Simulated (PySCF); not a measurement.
**Ways to converge the SCF of TlN (triplet)**

Aim: find out which solver settings change the answer for TlN (triplet).

The runs use PySCF 2.14.0; method and basis as typed in the scripts.

6 further runs of the same task are left out: 1 for a known fault of the program, 5 that didn't finish.

### Step 1. The system as given

TlN (triplet): 2 atoms, charge 0, spin multiplicity 3.

Bond lengths: Tl1–N2 2.398 Å.

### Step 2. The run that the others are compared with

input.py

```python
from pyscf import gto, scf

mol = gto.M(
    atom='Tl 0 0 0; N 0 0 2.398',
    basis='def2-tzvpp',
    ecp={'Tl': 'def2-tzvpp'},
    charge=0,
    spin=2,
    verbose=4,
)
mf = scf.UHF(mol)
mf.kernel()
mf.dip_moment()
print('orbital energies (hartree):', [e[max(0, n-3):n+3].round(4) for e, n in zip(mf.mo_energy, mol.nelec)])
```

Started as:

```console
python input.py
```

The log of this run is left out.

It gives: E(SCF) = -225.914854 Eh, 15 cycles, ⟨S²⟩ = 2.143, μ = 3.42 D.

The bond length is a typed value, not an optimised one. The triplet is typed in the script; nothing here shows that it is the ground state.

### Step 3. Cycle limit 200

Edit 1 changes cycle limit: 50 → 200.

input.py, as its differences from that of step 2:

```diff
@@ -11,2 +11,3 @@
 mf = scf.UHF(mol)
+mf.max_cycle = 200
 mf.kernel()
```

Started as:

```console
python input.py
```

Log:

```text
PySCF version 2.14.0

[INPUT] verbose = 4
[INPUT] num. atoms = 2
[INPUT] num. electrons = 28
[INPUT] charge = 0
[INPUT] spin (= nelec alpha-beta = 2S) = 2
[INPUT] symmetry False subgroup None
[INPUT] Mole.unit = angstrom
[INPUT] Symbol           X                Y                Z      unit          X                Y                Z       unit  Magmom
[INPUT]  1 Tl     0.000000000000   0.000000000000   0.000000000000 AA    0.000000000000   0.000000000000   0.000000000000 Bohr   0.0
[INPUT]  2 N      0.000000000000   0.000000000000   2.398000000000 AA    0.000000000000   0.000000000000   4.531563246707 Bohr   0.0

nuclear repulsion = 32.4391367828357
number of shells = 27
number of NR pGTOs = 137
number of NR cGTOs = 81
basis = def2-tzvpp
ecp = {'Tl': 'def2-tzvpp'}

******** <class 'pyscf.scf.uhf.UHF'> ********
method = UHF
initial guess = minao
damping factor = 0
level_shift factor = 0
DIIS = <class 'pyscf.scf.diis.CDIIS'>
diis_start_cycle = 1
diis_space = 8
diis_damp = 0
SCF conv_tol = 1e-09
SCF conv_tol_grad = None
SCF max_cycles = 200
direct_scf = True
direct_scf_tol = 1e-13
number electrons alpha = 15  beta = 13
Set gradient conv threshold to 3.16228e-05
init E= -194.686979480185
[... the frontier-level lines of each cycle are left out ...]

cycle= 1 E= -225.50002512391  delta_E= -30.8  |g|= 1.17  |ddm|= 6.64
cycle= 2 E= -225.802092510915  delta_E= -0.302  |g|= 0.529  |ddm|= 2.08
cycle= 3 E= -225.90491016462  delta_E= -0.103  |g|= 0.0863  |ddm|= 0.649
cycle= 4 E= -225.910632508117  delta_E= -0.00572  |g|= 0.0291  |ddm|= 0.107
cycle= 5 E= -225.912017219874  delta_E= -0.00138  |g|= 0.0199  |ddm|= 0.0504
cycle= 6 E= -225.913045336352  delta_E= -0.00103  |g|= 0.0126  |ddm|= 0.0477
cycle= 7 E= -225.913757362417  delta_E= -0.000712  |g|= 0.00898  |ddm|= 0.0475
cycle= 8 E= -225.914288221399  delta_E= -0.000531  |g|= 0.00656  |ddm|= 0.0507
cycle= 9 E= -225.914779280764  delta_E= -0.000491  |g|= 0.00261  |ddm|= 0.0809
cycle= 10 E= -225.914852641897  delta_E= -7.34e-05  |g|= 0.000534  |ddm|= 0.0403
cycle= 11 E= -225.914853477654  delta_E= -8.36e-07  |g|= 0.000204  |ddm|= 0.00222
cycle= 12 E= -225.914853934635  delta_E= -4.57e-07  |g|= 8.76e-05  |ddm|= 0.00345
cycle= 13 E= -225.91485394582  delta_E= -1.12e-08  |g|= 3.55e-05  |ddm|= 0.000219
cycle= 14 E= -225.914853948495  delta_E= -2.67e-09  |g|= 7.54e-06  |ddm|= 0.000183
cycle= 15 E= -225.91485394864  delta_E= -1.45e-10  |g|= 2.52e-06  |ddm|= 4.47e-05
Extra cycle  E= -225.914853948648  delta_E= -8.64e-12  |g|= 1.39e-06  |ddm|= 6.56e-06
converged SCF energy = -225.914853948648  <S^2> = 2.1430615  2S+1 = 3.0939047
Dipole moment(X, Y, Z, Debye):  0.00000,  0.00000, -3.42088
orbital energies (hartree): [array([-0.4632, -0.4632, -0.3513,  0.0198,  0.0198,  0.0675]), array([-0.7203, -0.4646, -0.2435,  0.0092,  0.0092,  0.0792])]
```

It took 1.7 s on 1 thread, shared host.

This run: E(SCF) = -225.914854 Eh (no change), 15 cycles, ⟨S²⟩ = 2.143, μ = 3.42 D.

### Step 4. Second-order solver on

Edit 2 changes second-order solver: off → on.

input.py, as its differences from that of step 2:

```diff
@@ -11,2 +11,3 @@
 mf = scf.UHF(mol)
+mf = mf.newton()
 mf.kernel()
```

Started as:

```console
python input.py
```

Log:

```text
PySCF version 2.14.0

[INPUT] verbose = 4
[INPUT] num. atoms = 2
[INPUT] num. electrons = 28
[INPUT] charge = 0
[INPUT] spin (= nelec alpha-beta = 2S) = 2
[INPUT] symmetry False subgroup None
[INPUT] Mole.unit = angstrom
[INPUT] Symbol           X                Y                Z      unit          X                Y                Z       unit  Magmom
[INPUT]  1 Tl     0.000000000000   0.000000000000   0.000000000000 AA    0.000000000000   0.000000000000   0.000000000000 Bohr   0.0
[INPUT]  2 N      0.000000000000   0.000000000000   2.398000000000 AA    0.000000000000   0.000000000000   4.531563246707 Bohr   0.0

nuclear repulsion = 32.4391367828357
number of shells = 27
number of NR pGTOs = 137
number of NR cGTOs = 81
basis = def2-tzvpp
ecp = {'Tl': 'def2-tzvpp'}

******** <class 'pyscf.soscf.newton_ah.SecondOrderUHF'> ********
method = SecondOrderUHF
initial guess = minao
damping factor = 0
level_shift factor = 0
DIIS = <class 'pyscf.scf.diis.CDIIS'>
diis_start_cycle = 1
diis_space = 8
diis_damp = 0
SCF conv_tol = 1e-09
SCF conv_tol_grad = None
SCF max_cycles = 50
direct_scf = True
direct_scf_tol = 1e-13
number electrons alpha = 15  beta = 13
******** <class 'pyscf.scf.uhf.UHF'> Newton solver flags ********
SCF tol = 1e-09
conv_tol_grad = None
max. SCF cycles = 50
direct_scf = True
direct_scf_tol = 1e-13
max_cycle_inner = 12
max_stepsize = 0.05
ah_start_tol = 1e+09
ah_level_shift = 0
ah_conv_tol = 1e-12
ah_lindep = 1e-14
ah_start_cycle = 1
ah_max_cycle = 40
ah_grad_trust_region = 2.5
kf_interval = 4
kf_trust_region = 5
canonicalization = True
Set conv_tol_grad to 3.16228e-05
[... the frontier-level lines of each cycle are left out ...]

Initial guess E= -225.50002512391  |g|= 1.16652
macro= 0  E= -225.911078725073  delta_E= -0.411054  |g|= 0.0630404  4 KF 21 JK
macro= 1  E= -225.914710186564  delta_E= -0.00363146  |g|= 0.010904  3 KF 11 JK
macro= 2  E= -225.914853948094  delta_E= -0.000143762  |g|= 7.76703e-05  3 KF 13 JK
macro= 3  E= -225.914853948095  delta_E= -1.47793e-12  |g|= 1.10133e-05  1 KF 2 JK
Canonicalize SCF orbitals
macro X = 4  E=-225.914853948095  |g|= 1.10133e-05  total 12 KF 52 JK
converged SCF energy = -225.914853948095  <S^2> = 2.1431419  2S+1 = 3.0939566
Dipole moment(X, Y, Z, Debye):  0.00000, -0.00000, -3.42067
orbital energies (hartree): [array([-0.4632, -0.4632, -0.3513,  0.0198,  0.0198,  0.0675]), array([-0.7203, -0.4647, -0.2435,  0.0092,  0.0092,  0.0792])]
```

Wall time 3.1 s (1 thread, shared host).

This run: E(SCF) = -225.914854 Eh (no change), 4 macro-iterations, ⟨S²⟩ = 2.143, μ = 3.42 D.

### Step 5. Initial guess core

Edit 3 changes initial guess: minao → core.

input.py, as its differences from that of step 2:

```diff
@@ -11,2 +11,3 @@
 mf = scf.UHF(mol)
+mf.init_guess = 'core'
 mf.kernel()
```

Started as:

```console
python input.py
```

Log:

```text
PySCF version 2.14.0

[INPUT] verbose = 4
[INPUT] num. atoms = 2
[INPUT] num. electrons = 28
[INPUT] charge = 0
[INPUT] spin (= nelec alpha-beta = 2S) = 2
[INPUT] symmetry False subgroup None
[INPUT] Mole.unit = angstrom
[INPUT] Symbol           X                Y                Z      unit          X                Y                Z       unit  Magmom
[INPUT]  1 Tl     0.000000000000   0.000000000000   0.000000000000 AA    0.000000000000   0.000000000000   0.000000000000 Bohr   0.0
[INPUT]  2 N      0.000000000000   0.000000000000   2.398000000000 AA    0.000000000000   0.000000000000   4.531563246707 Bohr   0.0

nuclear repulsion = 32.4391367828357
number of shells = 27
number of NR pGTOs = 137
number of NR cGTOs = 81
basis = def2-tzvpp
ecp = {'Tl': 'def2-tzvpp'}

******** <class 'pyscf.scf.uhf.UHF'> ********
method = UHF
initial guess = core
damping factor = 0
level_shift factor = 0
DIIS = <class 'pyscf.scf.diis.CDIIS'>
diis_start_cycle = 1
diis_space = 8
diis_damp = 0
SCF conv_tol = 1e-09
SCF conv_tol_grad = None
SCF max_cycles = 50
direct_scf = True
direct_scf_tol = 1e-13
number electrons alpha = 15  beta = 13
Set gradient conv threshold to 3.16228e-05
init E= -194.686979480185
[... the frontier-level lines of each cycle are left out ...]

cycle= 1 E= -225.50002512391  delta_E= -30.8  |g|= 1.17  |ddm|= 6.64
cycle= 2 E= -225.802092510915  delta_E= -0.302  |g|= 0.529  |ddm|= 2.08
cycle= 3 E= -225.90491016462  delta_E= -0.103  |g|= 0.0863  |ddm|= 0.649
cycle= 4 E= -225.910632508117  delta_E= -0.00572  |g|= 0.0291  |ddm|= 0.107
cycle= 5 E= -225.912017219874  delta_E= -0.00138  |g|= 0.0199  |ddm|= 0.0504
cycle= 6 E= -225.913045336352  delta_E= -0.00103  |g|= 0.0126  |ddm|= 0.0477
cycle= 7 E= -225.913757362417  delta_E= -0.000712  |g|= 0.00898  |ddm|= 0.0475
cycle= 8 E= -225.914288221399  delta_E= -0.000531  |g|= 0.00656  |ddm|= 0.0507
cycle= 9 E= -225.914779280764  delta_E= -0.000491  |g|= 0.00261  |ddm|= 0.0809
cycle= 10 E= -225.914852641897  delta_E= -7.34e-05  |g|= 0.000534  |ddm|= 0.0403
cycle= 11 E= -225.914853477654  delta_E= -8.36e-07  |g|= 0.000204  |ddm|= 0.00222
cycle= 12 E= -225.914853934635  delta_E= -4.57e-07  |g|= 8.76e-05  |ddm|= 0.00345
cycle= 13 E= -225.91485394582  delta_E= -1.12e-08  |g|= 3.55e-05  |ddm|= 0.000219
cycle= 14 E= -225.914853948495  delta_E= -2.67e-09  |g|= 7.54e-06  |ddm|= 0.000183
cycle= 15 E= -225.91485394864  delta_E= -1.45e-10  |g|= 2.52e-06  |ddm|= 4.47e-05
Extra cycle  E= -225.914853948648  delta_E= -8.64e-12  |g|= 1.39e-06  |ddm|= 6.56e-06
converged SCF energy = -225.914853948648  <S^2> = 2.1430615  2S+1 = 3.0939047
Dipole moment(X, Y, Z, Debye):  0.00000,  0.00000, -3.42088
orbital energies (hartree): [array([-0.4632, -0.4632, -0.3513,  0.0198,  0.0198,  0.0675]), array([-0.7203, -0.4646, -0.2435,  0.0092,  0.0092,  0.0792])]
```

Wall time 1.7 s (1 thread, shared host).

Result: E(SCF) = -225.914854 Eh (no change), 15 cycles, ⟨S²⟩ = 2.143, μ = 3.42 D.

### Step 6. Convergence threshold 1e-13 hartree

Edit 4 changes convergence threshold: default → 1e-13 hartree.

input.py, as its differences from that of step 2:

```diff
@@ -11,2 +11,3 @@
 mf = scf.UHF(mol)
+mf.conv_tol = 1e-13
 mf.kernel()
```

Started as:

```console
python input.py
```

Log:

```text
PySCF version 2.14.0

[INPUT] verbose = 4
[INPUT] num. atoms = 2
[INPUT] num. electrons = 28
[INPUT] charge = 0
[INPUT] spin (= nelec alpha-beta = 2S) = 2
[INPUT] symmetry False subgroup None
[INPUT] Mole.unit = angstrom
[INPUT] Symbol           X                Y                Z      unit          X                Y                Z       unit  Magmom
[INPUT]  1 Tl     0.000000000000   0.000000000000   0.000000000000 AA    0.000000000000   0.000000000000   0.000000000000 Bohr   0.0
[INPUT]  2 N      0.000000000000   0.000000000000   2.398000000000 AA    0.000000000000   0.000000000000   4.531563246707 Bohr   0.0

nuclear repulsion = 32.4391367828357
number of shells = 27
number of NR pGTOs = 137
number of NR cGTOs = 81
basis = def2-tzvpp
ecp = {'Tl': 'def2-tzvpp'}

******** <class 'pyscf.scf.uhf.UHF'> ********
method = UHF
initial guess = minao
damping factor = 0
level_shift factor = 0
DIIS = <class 'pyscf.scf.diis.CDIIS'>
diis_start_cycle = 1
diis_space = 8
diis_damp = 0
SCF conv_tol = 1e-13
SCF conv_tol_grad = None
SCF max_cycles = 50
direct_scf = True
direct_scf_tol = 1e-13
number electrons alpha = 15  beta = 13
Set gradient conv threshold to 3.16228e-07
init E= -194.686979480185
[... the frontier-level lines of each cycle are left out ...]

cycle= 1 E= -225.50002512391  delta_E= -30.8  |g|= 1.17  |ddm|= 6.64
cycle= 2 E= -225.802092510915  delta_E= -0.302  |g|= 0.529  |ddm|= 2.08
cycle= 3 E= -225.90491016462  delta_E= -0.103  |g|= 0.0863  |ddm|= 0.649
cycle= 4 E= -225.910632508117  delta_E= -0.00572  |g|= 0.0291  |ddm|= 0.107
cycle= 5 E= -225.912017219874  delta_E= -0.00138  |g|= 0.0199  |ddm|= 0.0504
cycle= 6 E= -225.913045336352  delta_E= -0.00103  |g|= 0.0126  |ddm|= 0.0477
cycle= 7 E= -225.913757362417  delta_E= -0.000712  |g|= 0.00898  |ddm|= 0.0475
cycle= 8 E= -225.914288221399  delta_E= -0.000531  |g|= 0.00656  |ddm|= 0.0507
cycle= 9 E= -225.914779280764  delta_E= -0.000491  |g|= 0.00261  |ddm|= 0.0809
cycle= 10 E= -225.914852641897  delta_E= -7.34e-05  |g|= 0.000534  |ddm|= 0.0403
cycle= 11 E= -225.914853477654  delta_E= -8.36e-07  |g|= 0.000204  |ddm|= 0.00222
cycle= 12 E= -225.914853934635  delta_E= -4.57e-07  |g|= 8.76e-05  |ddm|= 0.00345
cycle= 13 E= -225.91485394582  delta_E= -1.12e-08  |g|= 3.55e-05  |ddm|= 0.000219
cycle= 14 E= -225.914853948495  delta_E= -2.67e-09  |g|= 7.54e-06  |ddm|= 0.000183
cycle= 15 E= -225.91485394864  delta_E= -1.45e-10  |g|= 2.52e-06  |ddm|= 4.47e-05
cycle= 16 E= -225.914853948649  delta_E= -9.32e-12  |g|= 1.21e-06  |ddm|= 1.04e-05
cycle= 17 E= -225.914853948651  delta_E= -1.71e-12  |g|= 4.41e-07  |ddm|= 4.18e-06
cycle= 18 E= -225.914853948652  delta_E= -1.14e-12  |g|= 1.35e-07  |ddm|= 2.33e-06
cycle= 19 E= -225.914853948652  delta_E=    0  |g|= 5.51e-08  |ddm|= 9.3e-07
Extra cycle  E= -225.914853948652  delta_E= -4.55e-13  |g|= 2.98e-08  |ddm|= 9.29e-08
converged SCF energy = -225.914853948652  <S^2> = 2.1430632  2S+1 = 3.0939057
Dipole moment(X, Y, Z, Debye):  0.00000, -0.00000, -3.42089
orbital energies (hartree): [array([-0.4632, -0.4632, -0.3513,  0.0198,  0.0198,  0.0675]), array([-0.7203, -0.4646, -0.2435,  0.0092,  0.0092,  0.0792])]
```

Run time: 1.9 s. Hardware: 1 thread, shared host.

Outcome: E(SCF) = -225.914854 Eh (no change), 19 cycles, ⟨S²⟩ = 2.143, μ = 3.42 D.

### Step 7. Smearing width 0.05 hartree

Edit 5 changes smearing width: none → 0.05 hartree.

input.py, as its differences from that of step 2:

```diff
@@ -11,2 +11,3 @@
 mf = scf.UHF(mol)
+mf = scf.addons.smearing_(mf, sigma=0.05, method='fermi')
 mf.kernel()
```

Started as:

```console
python input.py
```

Log:

```text
PySCF version 2.14.0

[INPUT] verbose = 4
[INPUT] num. atoms = 2
[INPUT] num. electrons = 28
[INPUT] charge = 0
[INPUT] spin (= nelec alpha-beta = 2S) = 2
[INPUT] symmetry False subgroup None
[INPUT] Mole.unit = angstrom
[INPUT] Symbol           X                Y                Z      unit          X                Y                Z       unit  Magmom
[INPUT]  1 Tl     0.000000000000   0.000000000000   0.000000000000 AA    0.000000000000   0.000000000000   0.000000000000 Bohr   0.0
[INPUT]  2 N      0.000000000000   0.000000000000   2.398000000000 AA    0.000000000000   0.000000000000   4.531563246707 Bohr   0.0

nuclear repulsion = 32.4391367828357
number of shells = 27
number of NR pGTOs = 137
number of NR cGTOs = 81
basis = def2-tzvpp
ecp = {'Tl': 'def2-tzvpp'}

******** <class 'pyscf.scf.smearing.SmearingUHF'> ********
method = SmearingUHF
initial guess = minao
damping factor = 0
level_shift factor = 0
DIIS = <class 'pyscf.scf.diis.CDIIS'>
diis_start_cycle = 1
diis_space = 8
diis_damp = 0
SCF conv_tol = 1e-09
SCF conv_tol_grad = None
SCF max_cycles = 50
direct_scf = True
direct_scf_tol = 1e-13
number electrons alpha = 15  beta = 13
Set gradient conv threshold to 3.16228e-05
init E= -194.686979480185
    sigma = 0.05  Optimized mu = -0.431516059657  entropy = 5.50645044183
    Total E(T) = -225.032289011269  Free energy = -225.307611533361  E0 = -225.169950272315
cycle= 1 E= -225.032289011269  delta_E= -30.3  |g|= 2.16  |ddm|=  6.6
    sigma = 0.05  Optimized mu = -0.267345480995  entropy = 3.7760278434
    Total E(T) = -224.646084674374  Free energy = -224.834886066544  E0 = -224.740485370459
cycle= 2 E= -224.646084674374  delta_E= 0.386  |g|= 2.88  |ddm|= 2.49
    sigma = 0.05  Optimized mu = -0.0778838390047  entropy = 6.18496803651
    Total E(T) = -224.911972294691  Free energy = -225.221220696516  E0 = -225.066596495603
cycle= 3 E= -224.911972294691  delta_E= -0.266  |g|=  2.1  |ddm|= 1.46
    sigma = 0.05  Optimized mu = -0.255147159109  entropy = 4.1306986012
    Total E(T) = -225.465712763833  Free energy = -225.672247693893  E0 = -225.568980228863
cycle= 4 E= -225.465712763833  delta_E= -0.554  |g|= 0.697  |ddm|= 0.673
    sigma = 0.05  Optimized mu = -0.20186473652  entropy = 4.28644239232
    Total E(T) = -225.517282201666  Free energy = -225.731604321282  E0 = -225.624443261474
cycle= 5 E= -225.517282201666  delta_E= -0.0516  |g|= 0.148  |ddm|=  0.2
    sigma = 0.05  Optimized mu = -0.185686342483  entropy = 4.23909193669
    Total E(T) = -225.526492138169  Free energy = -225.738446735003  E0 = -225.632469436586
cycle= 6 E= -225.526492138169  delta_E= -0.00921  |g|= 0.0719  |ddm|= 0.109
    sigma = 0.05  Optimized mu = -0.184758682156  entropy = 4.10920051815
    Total E(T) = -225.537489023665  Free energy = -225.742949049573  E0 = -225.640219036619
cycle= 7 E= -225.537489023665  delta_E= -0.011  |g|= 0.0828  |ddm|= 0.0614
    sigma = 0.05  Optimized mu = -0.189457250374  entropy = 4.28238145168
    Total E(T) = -225.521596275856  Free energy = -225.73571534844  E0 = -225.628655812148
cycle= 8 E= -225.521596275856  delta_E= 0.0159  |g|= 0.0522  |ddm|= 0.105
    sigma = 0.05  Optimized mu = -0.191903815691  entropy = 4.33618514633
    Total E(T) = -225.514888036944  Free energy = -225.731697294261  E0 = -225.623292665602
cycle= 9 E= -225.514888036944  delta_E= 0.00671  |g|= 0.0102  |ddm|= 0.159
    sigma = 0.05  Optimized mu = -0.191689641001  entropy = 4.32770729354
    Total E(T) = -225.515666038831  Free energy = -225.732051403508  E0 = -225.623858721169
cycle= 10 E= -225.515666038831  delta_E= -0.000778  |g|= 0.00916  |ddm|= 0.0214
    sigma = 0.05  Optimized mu = -0.19132747767  entropy = 4.34674537605
    Total E(T) = -225.51435292314  Free energy = -225.731690191942  E0 = -225.623021557541
cycle= 11 E= -225.51435292314  delta_E= 0.00131  |g|= 0.00365  |ddm|= 0.0342
    sigma = 0.05  Optimized mu = -0.19172739662  entropy = 4.34775255967
    Total E(T) = -225.514307947199  Free energy = -225.731695575183  E0 = -225.623001761191
cycle= 12 E= -225.514307947199  delta_E= 4.5e-05  |g|= 0.00319  |ddm|= 0.0232
    sigma = 0.05  Optimized mu = -0.191760657199  entropy = 4.34614938129
    Total E(T) = -225.514357236028  Free energy = -225.731664705093  E0 = -225.623010970561
cycle= 13 E= -225.514357236028  delta_E= -4.93e-05  |g|= 0.000758  |ddm|= 0.00989
    sigma = 0.05  Optimized mu = -0.19176388978  entropy = 4.3457675278
    Total E(T) = -225.514375002703  Free energy = -225.731663379093  E0 = -225.623019190898
cycle= 14 E= -225.514375002703  delta_E= -1.78e-05  |g|= 0.0002  |ddm|= 0.00193
    sigma = 0.05  Optimized mu = -0.191765621955  entropy = 4.34564855689
    Total E(T) = -225.514380865478  Free energy = -225.731663293323  E0 = -225.6230220794
cycle= 15 E= -225.514380865478  delta_E= -5.86e-06  |g|= 1.99e-05  |ddm|= 0.000549
    sigma = 0.05  Optimized mu = -0.191764566588  entropy = 4.34564390441
    Total E(T) = -225.514381096739  Free energy = -225.731663291959  E0 = -225.623022194349
cycle= 16 E= -225.514381096739  delta_E= -2.31e-07  |g|= 5.72e-06  |ddm|= 6e-05
    sigma = 0.05  Optimized mu = -0.191764485859  entropy = 4.34564118577
    Total E(T) = -225.514381232581  Free energy = -225.73166329187  E0 = -225.623022262225
cycle= 17 E= -225.514381232581  delta_E= -1.36e-07  |g|= 2.15e-06  |ddm|= 1.57e-05
    sigma = 0.05  Optimized mu = -0.19176454376  entropy = 4.3456392194
    Total E(T) = -225.514381330894  Free energy = -225.731663291863  E0 = -225.623022311378
cycle= 18 E= -225.514381330894  delta_E= -9.83e-08  |g|= 8.48e-07  |ddm|= 7.48e-06
    sigma = 0.05  Optimized mu = -0.191764518928  entropy = 4.34563981835
    Total E(T) = -225.514381300946  Free energy = -225.731663291863  E0 = -225.623022296404
cycle= 19 E= -225.514381300946  delta_E= 2.99e-08  |g|= 3.97e-08  |ddm|= 2.18e-06
    sigma = 0.05  Optimized mu = -0.191764510037  entropy = 4.34563988311
    Total E(T) = -225.514381297707  Free energy = -225.731663291863  E0 = -225.623022294785
cycle= 20 E= -225.514381297707  delta_E= 3.24e-09  |g|= 1.24e-07  |ddm|= 5.87e-08
    sigma = 0.05  Optimized mu = -0.191764511433  entropy = 4.34563987141
    Total E(T) = -225.514381298292  Free energy = -225.731663291863  E0 = -225.623022295077
cycle= 21 E= -225.514381298292  delta_E= -5.85e-10  |g|= 9.77e-08  |ddm|= 3.63e-08
    sigma = 0.05  Optimized mu = -0.191764527897  entropy = 4.34563976565
    Total E(T) = -225.514381303581  Free energy = -225.731663291863  E0 = -225.623022297722
Extra cycle  E= -225.514381303581  delta_E= -5.29e-09  |g|= 1.18e-07  |ddm|= 1.13e-07
converged SCF energy = -225.514381303581  <S^2> = -1.0658141e-13  2S+1 = 1
Dipole moment(X, Y, Z, Debye):  0.00000, -0.00000, -4.36922
orbital energies (hartree): [array([-0.2261, -0.2261, -0.2192,  0.0182,  0.0182,  0.0637]), array([-0.8584, -0.4768, -0.2261, -0.2261, -0.2192,  0.0182])]
```

Wall time 2 s (1 thread, shared host).

This run: E(SCF) = -225.514381 Eh, ⟨S²⟩ = 0.000, μ = 4.37 D.

Smearing with one chemical potential does not keep the typed spin. The energy is that at the smeared occupations, without the entropy term. Smearing with one chemical potential need not keep the typed spin, and ⟨S²⟩ has no meaning at fractional occupations. Both spins end with the same levels: the smearing has lost the typed open shell.

### Step 8. Comparison

| run | E(SCF) (hartree) | from base (eV) | cycles | gap, α spin (eV) | SCF dipole (D) |
| --- | --- | --- | --- | --- | --- |
| base | -225.914854 | 0 | 15 | 10.10 | 3.42 |
| cycle limit 200 | -225.914854 | 0.0000 | 15 | 10.10 | 3.42 |
| second-order solver on | -225.914854 | 0.0000 | 4 macro | 10.10 | 3.42 |
| initial guess core | -225.914854 | 0.0000 | 15 | 10.10 | 3.42 |
| convergence threshold 1e-13 hartree | -225.914854 | 0.0000 | 19 | 10.10 | 3.42 |
| smearing width 0.05 hartree | -225.514381 | not comparable | 21 | n/a | 4.37 |

Wall time on 1 thread, shared host, start-up included: base 1.7 s; cycle limit 200 1.7 s; second-order solver on 3.1 s; initial guess core 1.7 s; convergence threshold 1e-13 hartree 1.9 s; smearing width 0.05 hartree 2 s.

Distance from each run's final energy (log10 hartree) by cycle:

| run | cycle 1 | cycle 2 | cycle 3 | cycle 5 | cycle 8 | cycle 12 |
| --- | --- | --- | --- | --- | --- | --- |
| base | -0.4 | -0.9 | -2.0 | -2.5 | -3.2 | -7.9 |
| cycle limit 200 | -0.4 | -0.9 | -2.0 | -2.5 | -3.2 | -7.9 |
| second-order solver on | -2.4 | -3.8 | < -11 | done | done | done |
| initial guess core | -0.4 | -0.9 | -2.0 | -2.5 | -3.2 | -7.9 |
| convergence threshold 1e-13 hartree | -0.4 | -0.9 | -2.0 | -2.5 | -3.2 | -7.9 |
| smearing width 0.05 hartree | -0.3 | -0.1 | -0.2 | -2.5 | -2.1 | -4.1 |

**Reading.** With cycle limit 200 or second-order solver on or initial guess core or convergence threshold 1e-13 hartree the SCF ends at the base energy. PySCF falls back to minao for a guess that it doesn't know or can't read, so that run repeats the base. With cycle limit 200, initial guess core the path hardly changes: 15 cycles against 15.
